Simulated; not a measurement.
# LiMn: one candidate structure, part 4 of 4

Aim: relax LiMn from this start, caesium chloride type (Pm-3m, No. 221), and see where it ends.

DFT PBE, scalar-relativistic, plane waves, PAW. Earlier steps stand in the parts before.

### Step 5. Relaxation repeated from the new cell

Contents of input.yaml:

```yaml
crystal:
  lattice:
    - [3.1092616634, 0.0, 0.0]
    - [0.0, 3.1092616634, 0.0]
    - [0.0, 0.0, 3.1092616634]
  atoms:
    - { symbol: Li, position: [0.0, 0.0, 0.0] }
    - { symbol: Mn, position: [0.5, 0.5, 0.5], spin: 4.13 }
basis:
  ecutwfc: 420
kpoints:
  mp_grid: { grid: [18, 18, 18] }
hamiltonian:
  xc: pbe
scf:
  occupations: { method: gaussian, width: 0.1 }
output:
  forces: true
  stress: true
  eigenvalues: true
  populations: true
magnetization:
  spin_polarized: true
relax:
  adjacent_minimum: "off"
  f_tol: 0.01
  max_steps: 80
  cell: { stress_tol: 0.05 }
```

The run is started by

```bash
dft run input.yaml --threads 1 --pin off --max-ram 2560MiB --backend cpu --events-out ev --progress --plain --runs-dir out
```

Standard output, cut to the lines that bear on the results:

```text
Warning: RAYON_NUM_THREADS=1 ignored (pool sized by the plan → 1); use --threads N
[...]
Pseudopotentials: kind: paw
Pseudopotential: Li, paw, valence charge 3, recommended cutoff 420 eV (normal), Li.paw
Pseudopotential: Mn, paw, valence charge 15, recommended cutoff 420 eV (normal), Mn.paw
Functional definition: PBE
[...]
Crystal: 2 atoms, lattice volume = 30.059 Å³
[...]
  F+E_penalty+E_count = -4102.45975321 eV   max|allowed force component| = 2.417e-29 eV/Å   (the final SCF, on the basis selected at the relaxed cell)
  cell:  # Å, volume = 30.0588 Å³
    - [3.1092616634, 0.0, 0.0]
    - [0.0, 3.1092616634, 0.0]
    - [0.0, 0.0, 3.1092616634]
  atoms:
    - { symbol: Li, position: [0.0, 0.0, 0.0] }
    - { symbol: Mn, position: [0.5, 0.5, 0.5] }
--- Löwdin populations: 2 sites ---
  site symbol       q [e]    m [muB]
     0     Li      2.9108    -0.1174
     1     Mn     14.7649     4.0075
  spilling = 0.018013 (of n_electrons = 18.000000)
```

Wall time 14 s (1 thread of Intel Xeon 6975P-C (Granite Rapids), shared host); peak memory 0.5 GiB.

The steps of the relaxation:

| step | E - E(step 1) (eV/cell) | largest force component (eV/Å) | pressure (GPa) | volume (Å³) |
| --- | --- | --- | --- | --- |
| 1 | 0.0000 | 0.0000 | -0.04 | 30.06 |
| 2 | 0.0000 | 0.0000 | -0.04 | 30.06 |

Step 1 is the start. Step 2 repeats the geometry before it on a plane-wave basis chosen anew for that cell, so its energy need not be comparable with the rows above.

|  | before | after | change |
| --- | --- | --- | --- |
| a (Å) | 3.109 | 3.109 | 0.0 % |
| b (Å) | 3.109 | 3.109 | 0.0 % |
| c (Å) | 3.109 | 3.109 | 0.0 % |
| volume (Å³/atom) | 15.03 | 15.03 | 0.0 % |
| shortest distance (Å) | 2.693 | 2.693 | 0.0 % |
| space group (0.01 Å) | Pm-3m | Pm-3m | same |

The run keeps the 48 symmetry operations of the start, so it could not have lowered the symmetry.

Per atom:

```csv
atom,moment in the atom's sphere (μB),Löwdin electrons
Li1,-0.07,2.91
Mn2,3.75,14.77
```

The Löwdin counts miss 0.32 of the 18 electrons, which the atomic orbitals do not span, so they are no charges.

### Step 6. Results

The summary covers parts 1 to 4. Changes of volume or cell count from the first structure of part 1.

Formation energies count from the elements, computed with the same settings in runs not shown here.

| quantity | value |
| --- | --- |
| cell | a = 3.109 Å, b = 3.109 Å, c = 3.109 Å, α = 90.00°, β = 90.00°, γ = 90.00° |
| space group | Pm-3m (No. 221) |
| volume | 15.03 Å³/atom |
| gap on the mesh | none (metal) |
| formation energy from the elements | +0.546 eV/atom |
| largest moment | 3.75 μB |

The space group stayed Pm-3m, and from the first guess the volume went from 12.91 to 15.03 Å³/atom. The formation energy of +0.55 eV/atom is positive, so the elements lie lower than this structure; another structure of the compound can lie lower.
